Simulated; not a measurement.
# 8 CH3Cl in a periodic box: molecular dynamics

Purpose: to see how the packed molecules move, order and perhaps react. The start is relaxed first. Runs: 200 steps of 0.75 fs under a Langevin thermostat at 500 K; 180 steps of 0.5 fs under a Langevin thermostat and barostat at 500 K and 0 GPa. The molecules were packed at random to 1.012 g/cm³.

Method: DFT PBE, plane waves, PAW, scalar-relativistic, no spin polarisation.

## Step 1: Starting point

The cell holds 40 atoms (C8H24Cl8): a = 8.717 Å, b = 8.717 Å, c = 8.717 Å, α = 90.00°, β = 90.00°, γ = 90.00°.

Its coordinates follow in the input file.

## Step 2: Relaxing the start

Input file input.yaml:

```yaml
accuracy: low
crystal:
  lattice:
    - [8.717128, 0.0, 0.0]
    - [0.0, 8.717128, 0.0]
    - [0.0, 0.0, 8.717128]
  atoms:
    - { symbol: C, position: [0.1921485, 0.3694624, 0.8162202] }
    - { symbol: Cl, position: [0.3917125, 0.3988705, 0.8458972] }
    - { symbol: H, position: [0.1518028, 0.4498884, 0.729701] }
    - { symbol: H, position: [0.1738313, 0.2522387, 0.7774287] }
    - { symbol: H, position: [0.131941, 0.388743, 0.9238539] }
    - { symbol: C, position: [0.9142121, 0.1152578, 0.5403636] }
    - { symbol: Cl, position: [1.0313713, 0.0260413, 0.6813795] }
    - { symbol: H, position: [0.882549, 0.2292265, 0.5802422] }
    - { symbol: H, position: [0.9785258, 0.1236544, 0.4337103] }
    - { symbol: H, position: [0.8117756, 0.0460345, 0.5231423] }
    - { symbol: C, position: [0.9701155, 0.407992, 0.1141611] }
    - { symbol: Cl, position: [0.9370964, 0.4914376, 0.2972401] }
    - { symbol: H, position: [1.0760204, 0.3420431, 0.1182361] }
    - { symbol: H, position: [0.874269, 0.3331881, 0.0858854] }
    - { symbol: H, position: [0.979725, 0.4990403, 0.0293109] }
    - { symbol: C, position: [0.6354714, 0.847124, 0.9538405] }
    - { symbol: Cl, position: [0.6449898, 0.8446445, 0.7501874] }
    - { symbol: H, position: [0.7031496, 0.9430039, 0.996366] }
    - { symbol: H, position: [0.5163077, 0.8601846, 0.9886417] }
    - { symbol: H, position: [0.6812874, 0.7396605, 0.9978199] }
    - { symbol: C, position: [0.4108975, 0.1644443, 0.3056122] }
    - { symbol: Cl, position: [0.3606686, 0.0019221, 0.4180175] }
    - { symbol: H, position: [0.3086507, 0.2070048, 0.2480284] }
    - { symbol: H, position: [0.4575498, 0.2526694, 0.3805894] }
    - { symbol: H, position: [0.496411, 0.1304649, 0.2212644] }
    - { symbol: C, position: [0.5726638, 0.5585797, 0.4507418] }
    - { symbol: Cl, position: [0.5305491, 0.5389557, 0.2522158] }
    - { symbol: H, position: [0.4765567, 0.6148263, 0.5071462] }
    - { symbol: H, position: [0.5905323, 0.4451699, 0.499738] }
    - { symbol: H, position: [0.6759881, 0.6274319, 0.4635934] }
    - { symbol: C, position: [0.9584039, 0.8749258, 0.9841307] }
    - { symbol: Cl, position: [1.1172936, 0.9834761, 1.0515269] }
    - { symbol: H, position: [0.8875298, 0.9476808, 0.9115685] }
    - { symbol: H, position: [1.0008028, 0.7775369, 0.9185607] }
    - { symbol: H, position: [0.8922363, 0.8349015, 1.0821185] }
    - { symbol: C, position: [0.7240556, 0.4562727, 0.7450973] }
    - { symbol: Cl, position: [0.7295509, 0.2794661, 0.8464904] }
    - { symbol: H, position: [0.7380498, 0.5499904, 0.8263553] }
    - { symbol: H, position: [0.8168066, 0.4579412, 0.6615739] }
    - { symbol: H, position: [0.614037, 0.4662015, 0.6869679] }
basis:
  ecutwfc: 420.0
kpoints:
  mp_grid: { grid: [1, 1, 1] }
hamiltonian:
  xc: pbe
scf:
  occupations: { method: fermi_dirac, width: 0.02 }
  lower_state_search: "off"
relax:
  f_tol: 0.3
  max_steps: 15
  adjacent_minimum: "off"
output:
  write_density: true
  write_potential: true
  elf: true
  volumetric_format: npy
```

Started as:

```sh
$ dft run input.yaml --threads 1 --pin off --max-ram 3072MiB --backend cpu --events-out ev --progress --plain --runs-dir out
```

The log of the run (excerpt; [...] marks lines left out):

```text
Warning: RAYON_NUM_THREADS=1 ignored (pool sized by the plan → 1); use --threads N
[...]
Pseudopotentials: kind: paw
Pseudopotential: C, paw, valence charge 4, recommended cutoff 420 eV (normal), C.paw
Pseudopotential: Cl, paw, valence charge 7, recommended cutoff 420 eV (normal), Cl.paw
Pseudopotential: H, paw, valence charge 1, recommended cutoff 420 eV (normal), H.paw
Functional definition: PBE
[...]
Crystal: 40 atoms, lattice volume = 662.400 Å³
Basis set: ecut = 420 eV, 13037 PW (Γ), exchange–correlation on 120×120×120 points (8 copies of the dense FFT grid, shifted against one another)
Bands: 96, of which v1, the nominal top of the filled ones, is band 56 counted from 1 (55 counted from 0)
Symmetry: 1 space group operations
Space group: P1 (ITA 1), of the structure as read, at distance tolerance 8.7e-5 Å
k-points: 1
[...]
SCF iter   1: F=—  HF=-11033.013429 eV  |F-HF|=—  |Δ(HF+E_count)|=         —  Δρ=2.14e-3  dr2=4.07e-2  ethr=1.77e-3  ⟨swp⟩=7.0  Hψ=447  notcnv=0  defer=14
[...]
relax step   1: F+E_penalty+E_count = -11033.01167647 eV  Δ(F+E_penalty+E_count) = +0.000e0 eV  max|allowed force component| = 5.956e-1 eV/Å  Δτ_max = 0.0000 Å  (6 SCF iters, dr2 threshold 1.00e-4 eV, accepted)
[...]
relax step   5: F+E_penalty+E_count = -11034.28883433 eV  Δ(F+E_penalty+E_count) = -1.254e-1 eV  max|allowed force component| = 3.008e-1 eV/Å  Δτ_max = 0.1909 Å  (8 SCF iters, accepted)
[...]
relax step   6: F+E_penalty+E_count = -11034.39624597 eV  Δ(F+E_penalty+E_count) = -1.074e-1 eV  max|allowed force component| = 2.827e-1 eV/Å  Δτ_max = 0.2000 Å  (8 SCF iters, accepted)
NSCF: frozen V_eff on 1 k-points
[...]
```

## Step 3: The log goes on: start relaxed

The log, continued:

```text
WARN: The input density's exchange-correlation potential varies sharply where the density is thin. Do not read a vacuum level from v_tot or v_xc, or from such a field of the output density. On a cell that repeats whose density bears no net charge and no dipole along the vacuum's axis use v_es (v_loc + v_h of the components); under efield.dipole_correction with no amplitude use v_es + v_field, which holds any external_charges[].barrier, or the levels of the report's work_function block, which leave it out; under a non-zero efield.amplitude the vacuum is tilted and has no level; on a cell that repeats and bears such a dipole with no correction it is tilted too, and efield.dipole_correction with no amplitude gives each side of its ramp a level where efield: is served; in a cell that repeats whose density bears a net charge (total_charge, or a fill off its count) it is curved and has none; of a slab under crystal.periodic whose density bears no net charge use v_es, which has a level on each side, short of where the two are joined; of another it falls or rises all the way out and has none; of a slab beside external_charges read slab_vacuum_level instead, which it has where they leave it neutral. The grid or the basis barely resolves most such structure, and the values can differ between equally converged runs; as a rule a tighter scf.convergence.dr2_threshold does not remove it. Where the density itself ripples (under the LDA too) a higher basis.ecutwfc lessens it. The files hold the spikes' plane waves up to the density's cutoff. Files: v_tot and the like, and their columns of v_z.tsv (output.write_potential); v_xc and the like, and their columns of v_comp_z.tsv (output.write_potential_components); where files of the output density stand in their place, no point of their own thin density is over the threshold below, and this is of outcome.potential() and, of a run that writes arrays (npy), the arrays of these names. Measured: with its Gaussian average of σ = 0.25 Å subtracted twice, the exchange-correlation potential is over 0.1 eV at 316 of the grid points where the equally averaged density (valence and model cores) is under 1e-3 e/Å³, and 1.56 eV at the most among them, at an averaged density of 6.1e-4 e/Å³. See output.write_potential in the manual, Limitations
Free energy (F): -11034.396246 eV
Harris-Foulkes:  -11034.396246 eV  (|F-HF|=3.70e-8)
Internal energy: -11034.396246 eV  (E = F + TS)
E sigma→0 (E₀):  -11034.396246 eV
Fermi energy:    0.238349 eV
--- Per-component energies (eV) ---
  E_band       = -866.912419
  E_kinetic    = 2335.208235
  E_local      = -5773.272989  (includes V_loc(G=0)·N_el)
  E_nonlocal   = 485.723639
  E_hartree    = 1925.621405
  E_xc         = -1450.401014
  E_vxc        = -1720.395797  (∫ρ·V_xc dr)
  E_paw        = -6081.886065  (= ΣΔE_a)
  E_vpaw       = -45.380600  (= ΣTr[D̂ρ^β])
  E_aug_tail   = -0.032681  (compensation charges beyond the density's cutoff)
  E_ewald      = -2475.356777
  E_smearing   = -0.000000  (= −TS)
  E_closure    = 0.000000  (closes the sum)
  Σ components = -11034.396246   (vs F -11034.396246, Δ=0.00e0)
--- Forces (eV/Å), atoms counted from 1 ---
  atom   1  C     -0.09183764     0.10945281    -0.07284771
  atom   2  Cl    -0.01866020    -0.00676940     0.01567014
  atom   3  H      0.03391960    -0.10119926     0.09550946
  atom   4  H      0.00938987    -0.00744540    -0.00252781
  atom   5  H      0.04993372    -0.01670438    -0.07414680
  atom   6  C     -0.16681903     0.04796406    -0.04150420
  atom   7  Cl     0.03952272    -0.01823791    -0.02109677
  atom   8  H      0.02601068    -0.12007011    -0.03487399
  atom   9  H     -0.02137792    -0.03574002     0.01194224
  atom  10  H      0.12092514     0.06195935    -0.00702827
  atom  11  C     -0.04079248    -0.12265944    -0.06114120
  atom  12  Cl     0.02242406     0.01795946     0.01288839
  atom  13  H     -0.07838808     0.07338100     0.02816196
  atom  14  H      0.11734622     0.08458009     0.03436813
  atom  15  H      0.00876328    -0.03644759     0.04810838
  atom  16  C     -0.01337663    -0.14389229     0.09041098
  atom  17  Cl     0.01824876    -0.00328157    -0.00918977
  atom  18  H     -0.00712620     0.04816417     0.00439867
  atom  19  H      0.01998076     0.01662857    -0.00451584
  atom  20  H     -0.07030539     0.10231314    -0.05544916
  atom  21  C     -0.07344851    -0.03318499    -0.20743216
  atom  22  Cl     0.08083537     0.09583845    -0.09264566
  atom  23  H      0.28273771    -0.08485343     0.11684536
  atom  24  H     -0.01843300    -0.05369721    -0.01071402
  atom  25  H     -0.17466853     0.04956086     0.17407664
  atom  26  C      0.10013762     0.07666901     0.09369613
  atom  27  Cl    -0.02817402     0.01322213     0.01218788
[...]
  atom  28  H      0.04922066    -0.03498693    -0.05321200
  atom  29  H     -0.02421477     0.09063777    -0.03441152
  atom  30  H     -0.16401670    -0.10504323    -0.02147135
  atom  31  C     -0.00953532    -0.06489006    -0.04003794
  atom  32  Cl    -0.01083161     0.01618676    -0.00026188
  atom  33  H      0.00445198     0.00160811    -0.01107255
  atom  34  H     -0.00396259     0.04886197     0.03390792
  atom  35  H      0.01334380     0.00956790     0.02365539
  atom  36  C      0.09019945     0.13929854     0.04458479
  atom  37  Cl     0.01283916    -0.05848112     0.01971575
  atom  38  H     -0.01374400    -0.06254389    -0.07609096
  atom  39  H     -0.03911675    -0.00131114     0.04642777
  atom  40  H     -0.03115823     0.00734975     0.02522740
  max |Σ_I F_I| component: 2.43e-4 eV/Å
--- Band table (eV) ---
  k-point 0: bands = ["-17.2322", "-17.1713", "-17.1032", "-16.9956", "-16.9467", "-16.8937", "-16.8637", "-16.7796", "-12.6360", "-12.5586", "-12.5023", "-12.3898", "-12.3438", "-12.2515", "-12.2332", "-12.2149", "-7.0660", "-6.9300", "-6.8909", "-6.8608", "-6.7888", "-6.7492", "-6.7287", "-6.6099", "-6.5764", "-6.5209", "-6.4906", "-6.4170", "-6.3796", "-6.3673", "-6.2826", "-6.2283", "-6.2035", "-6.0892", "-6.0084", "-5.9252", "-5.8674", "-5.8079", "-5.7476", "-5.7072", "-3.1916", "-3.0927", "-3.0856", "-3.0451", "-2.9938", "-2.9486", "-2.9355", "-2.8303", "-2.8098", "-2.7419", "-2.6722", "-2.6390", "-2.5986", "-2.5491", "-2.4951", "-2.4678", "2.9396", "3.1061", "3.4722", "3.5487", "3.6634", "3.6844", "3.9036", "4.1556", "4.2224", "4.6676", "4.8100", "4.9588", "5.0360", "5.2197", "5.3955", "5.4194", "5.4846", "5.7911", "6.0323", "6.1594", "6.2922", "6.3813", "6.4221", "6.6499", "6.7658", "6.8788", "7.0622", "7.1129", "7.1926", "7.2691", "7.5034", "7.5846", "7.5996", "7.7832", "7.8626", "7.8973", "8.0441", "8.1160", "8.2499", "8.2685"]
--- Relaxed structure (6 steps of the walk, 6 accepted, 0 SCFs on fresh bases) ---
  F+E_penalty+E_count = -11034.39624597 eV   max|allowed force component| = 2.827e-1 eV/Å
  atoms:
    - { symbol: C, position: [0.17040272439709894, 0.3666132030269061, 0.7753627355122876] }
    - { symbol: Cl, position: [0.35746331567764844, 0.3956987787021064, 0.8558515213368781] }
    - { symbol: H, position: [0.1534961870100068, 0.45007625272248614, 0.6825271996191775] }
    - { symbol: H, position: [0.1638986994066295, 0.2490556438261336, 0.7322486477409247] }
    - { symbol: H, position: [0.0853282908693391, 0.3835427103263571, 0.8664631949129182] }
    - { symbol: C, position: [0.9142055425251194, 0.07811186967505178, 0.4883461836487648] }
    - { symbol: Cl, position: [1.0414992501425668, -0.024662418891378022, 0.6117659330783957] }
    - { symbol: H, position: [0.9017855080976694, 0.19541251101811152, 0.5321662192872745] }
    - { symbol: H, position: [0.9647036735845876, 0.07935762538072534, 0.3732774158177849] }
    - { symbol: H, position: [0.802328969598027, 0.020155183113465865, 0.4884813521434206] }
    - { symbol: C, position: [0.9836897737746976, 0.43159543155116686, 0.18186144025586912] }
    - { symbol: Cl, position: [0.9802211275261817, 0.5260891953400236, 0.3644772331324401] }
    - { symbol: H, position: [1.0820314812216068, 0.3532877231941975, 0.1784074394285309] }
    - { symbol: H, position: [0.875905413541418, 0.36852571123239003, 0.16617091857529992] }
    - { symbol: H, position: [0.9957779589900343, 0.519954001234267, 0.09339044688417122] }
    - { symbol: C, position: [0.5778849443052669, 0.8584615598473591, 0.9616235812463882] }
    - { symbol: Cl, position: [0.6165403860540759, 0.8536323929506382, 0.7597395532551444] }
    - { symbol: H, position: [0.6342993605297653, 0.9593477668438687, 1.009858810346723] }
    - { symbol: H, position: [0.4536615295492805, 0.8650797173815518, 0.978393183223041] }
    - { symbol: H, position: [0.622904039222712, 0.7535148859241887, 1.014503011954221] }
    - { symbol: C, position: [0.44347920479252784, 0.15963258915346126, 0.291696789957118] }
    - { symbol: Cl, position: [0.4414787783497967, -0.01852706502951798, 0.39486166821675656] }
    - { symbol: H, position: [0.3272168350695557, 0.18288635033346806, 0.24768480413927546] }
    - { symbol: H, position: [0.47907140379532437, 0.2506974551284545, 0.37028497465265586] }
    - { symbol: H, position: [0.5249955843231559, 0.1500861959224229, 0.19576442289936696] }
    - { symbol: C, position: [0.5375010336337075, 0.5763743484070848, 0.43004944414775903] }
    - { symbol: Cl, position: [0.4776560442110771, 0.5527735415264234, 0.23494021508782653] }
    - { symbol: H, position: [0.4466832784019828, 0.6360555753510214, 0.4930415054601481] }
    - { symbol: H, position: [0.5571798958077275, 0.4621310422661164, 0.4790437448889085] }
    - { symbol: H, position: [0.6442288786938511, 0.643375717527212, 0.43187160348482706] }
    - { symbol: C, position: [0.9890137736256672, 0.8653814207922993, 1.0054922889957998] }
    - { symbol: Cl, position: [1.1521947365878313, 0.9771082503916677, 1.0599340164905469] }
    - { symbol: H, position: [0.9152058767573169, 0.9357806678125165, 0.9327382542892795] }
    - { symbol: H, position: [1.0297772846305588, 0.7661096803723267, 0.9400667511947975] }
    - { symbol: H, position: [0.9294853738057937, 0.8285894956454468, 1.1096740642726184] }
    - { symbol: C, position: [0.7527188603819396, 0.4611382393431145, 0.7759145628187569] }
    - { symbol: Cl, position: [0.7571631636814252, 0.2708373319773171, 0.8531393885063463] }
    - { symbol: H, position: [0.783999453371711, 0.5423806817949536, 0.8667203687259091] }
    - { symbol: H, position: [0.8343030845192231, 0.4678591583112621, 0.6805606738830473] }
    - { symbol: H, position: [0.6361552795360952, 0.4840776785733317, 0.7365696364886015] }
```

Wall time 42 s (1 thread of Intel Xeon Platinum 8259CL at 2.50GHz (Skylake/Cascade Lake), shared host); peak memory 0.63 GiB.

Relaxation path:

```
step  energy from step 1 (eV/cell)  largest force component (eV/Å)
   1                        0.0000                          0.5956
   2                       -0.6147                          0.1963
   3                       -0.9486                          0.2746
   4                       -1.1518                          0.2629
   5                       -1.2772                          0.3008
   6                       -1.3846                          0.2827
```

Step 1 is the start.

The largest move, 0.76 Å, is shared by several atoms, H14 among them.

## Step 4: Run 1

200 steps of 0.75 fs under a Langevin thermostat at 500 K, from the relaxed start.

Input file input.yaml:

```yaml
accuracy: low
crystal:
  lattice:
    - [8.717128, 0.0, 0.0]
    - [0.0, 8.717128, 0.0]
    - [0.0, 0.0, 8.717128]
  atoms:
    - { symbol: C, position: [0.17040272, 0.3666132, 0.77536274] }
    - { symbol: Cl, position: [0.35746332, 0.39569878, 0.85585152] }
    - { symbol: H, position: [0.15349619, 0.45007625, 0.6825272] }
    - { symbol: H, position: [0.1638987, 0.24905564, 0.73224865] }
    - { symbol: H, position: [0.08532829, 0.38354271, 0.86646319] }
    - { symbol: C, position: [0.91420554, 0.07811187, 0.48834618] }
    - { symbol: Cl, position: [1.04149925, -0.02466242, 0.61176593] }
    - { symbol: H, position: [0.90178551, 0.19541251, 0.53216622] }
    - { symbol: H, position: [0.96470367, 0.07935763, 0.37327742] }
    - { symbol: H, position: [0.80232897, 0.02015518, 0.48848135] }
    - { symbol: C, position: [0.98368977, 0.43159543, 0.18186144] }
    - { symbol: Cl, position: [0.98022113, 0.5260892, 0.36447723] }
    - { symbol: H, position: [1.08203148, 0.35328772, 0.17840744] }
    - { symbol: H, position: [0.87590541, 0.36852571, 0.16617092] }
    - { symbol: H, position: [0.99577796, 0.519954, 0.09339045] }
    - { symbol: C, position: [0.57788494, 0.85846156, 0.96162358] }
    - { symbol: Cl, position: [0.61654039, 0.85363239, 0.75973955] }
    - { symbol: H, position: [0.63429936, 0.95934777, 1.00985881] }
    - { symbol: H, position: [0.45366153, 0.86507972, 0.97839318] }
    - { symbol: H, position: [0.62290404, 0.75351489, 1.01450301] }
    - { symbol: C, position: [0.4434792, 0.15963259, 0.29169679] }
    - { symbol: Cl, position: [0.44147878, -0.01852707, 0.39486167] }
    - { symbol: H, position: [0.32721684, 0.18288635, 0.2476848] }
    - { symbol: H, position: [0.4790714, 0.25069746, 0.37028497] }
    - { symbol: H, position: [0.52499558, 0.1500862, 0.19576442] }
    - { symbol: C, position: [0.53750103, 0.57637435, 0.43004944] }
    - { symbol: Cl, position: [0.47765604, 0.55277354, 0.23494022] }
    - { symbol: H, position: [0.44668328, 0.63605558, 0.49304151] }
    - { symbol: H, position: [0.5571799, 0.46213104, 0.47904374] }
    - { symbol: H, position: [0.64422888, 0.64337572, 0.4318716] }
    - { symbol: C, position: [0.98901377, 0.86538142, 1.00549229] }
    - { symbol: Cl, position: [1.15219474, 0.97710825, 1.05993402] }
    - { symbol: H, position: [0.91520588, 0.93578067, 0.93273825] }
    - { symbol: H, position: [1.02977728, 0.76610968, 0.94006675] }
    - { symbol: H, position: [0.92948537, 0.8285895, 1.10967406] }
    - { symbol: C, position: [0.75271886, 0.46113824, 0.77591456] }
    - { symbol: Cl, position: [0.75716316, 0.27083733, 0.85313939] }
    - { symbol: H, position: [0.78399945, 0.54238068, 0.86672037] }
    - { symbol: H, position: [0.83430308, 0.46785916, 0.68056067] }
    - { symbol: H, position: [0.63615528, 0.48407768, 0.73656964] }
basis:
  ecutwfc: 420.0
kpoints:
  mp_grid: { grid: [1, 1, 1] }
hamiltonian:
  xc: pbe
scf:
  occupations: { method: fermi_dirac, width: 0.02 }
  lower_state_search: "off"
md:
  timestep: 0.75
  n_steps: 200
  ensemble: nvt_langevin
  temperature: 500.0
  initial_velocities: maxwell_boltzmann
  seed: 403749
  friction: 0.02
```

Started as:

```sh
$ dft run input.yaml --threads 1 --pin off --max-ram 3072MiB --backend cpu --events-out ev --progress --plain --runs-dir out
```

The log of the run (excerpt; [...] marks lines left out):

```text
Warning: md: disabling space-group detection — thermal motion breaks the input geometry's symmetry, so no spatial operation reduces the k-mesh or symmetrises the density; time reversal is kept, so that k and −k are solved as one point where they differ and the mesh holds both, and exact [...]
Warning: RAYON_NUM_THREADS=1 ignored (pool sized by the plan → 1); use --threads N
[...]
[... 3 set-up lines as earlier in the session ...]
[...]
Bands: 96, of which v1, the nominal top of the filled ones, is band 56 counted from 1 (55 counted from 0)
[... 1 set-up line as earlier in the session ...]
k-points: 1
[...]
SCF iter   1: F=—  HF=-11034.391170 eV  |F-HF|=—  |Δ(HF+E_count)|=         —  Δρ=1.77e-3  dr2=3.03e-2  ethr=1.77e-3  ⟨swp⟩=7.0  Hψ=484  notcnv=0  defer=11
[...]
md step     0: t =     0.00 fs  T =   487.5 K  F+E_penalty+E_count = -11034.39624601 eV  E_kin = 2.520570 eV  (8 SCF iters)
[...]
md step     6: t =     4.50 fs  T =   360.2 K  F+E_penalty+E_count = -11033.60850850 eV  E_kin = 1.862445 eV  (6 SCF iters)
md step     7: t =     5.25 fs  T =   340.6 K  F+E_penalty+E_count = -11033.55898014 eV  E_kin = 1.761273 eV  (6 SCF iters)
```

## Step 5: The output, continued: dynamics from the start

The log, continued (excerpt; [...] marks lines left out):

```text
md step     8: t =     6.00 fs  T =   317.9 K  F+E_penalty+E_count = -11033.40939162 eV  E_kin = 1.643700 eV  (6 SCF iters)
[...]
md step    25: t =    18.75 fs  T =   374.4 K  F+E_penalty+E_count = -11032.98976658 eV  E_kin = 1.935651 eV  (6 SCF iters)
[...]
md step    42: t =    31.50 fs  T =   365.1 K  F+E_penalty+E_count = -11032.96566082 eV  E_kin = 1.887490 eV  (6 SCF iters)
[...]
  atom   3  H     -0.31474621    -0.91334364    -0.90596810
  atom   4  H      0.18736723    -0.42821088    -1.46840747
  atom   5  H     -0.55843876     1.45603393    -0.24072154
  atom   6  C      0.33645686    -0.89673209     3.59678024
  atom   7  Cl    -1.17384262     0.07871524    -0.42139294
  atom   8  H      0.96791969     0.01932959    -0.66108874
[...]
--- MD trajectory: 200 steps, t = 0.0 → 150.0 fs ---
  final state: T = 404.3 K   F+E_penalty+E_count = -11032.67961969 eV   E_kin = 2.090418 eV
```

It took 13 min on 1 thread of Intel Xeon Platinum 8259CL at 2.50GHz (Skylake/Cascade Lake), shared host; peak memory 0.65 GiB.

(Continued in part 2 of 3.)
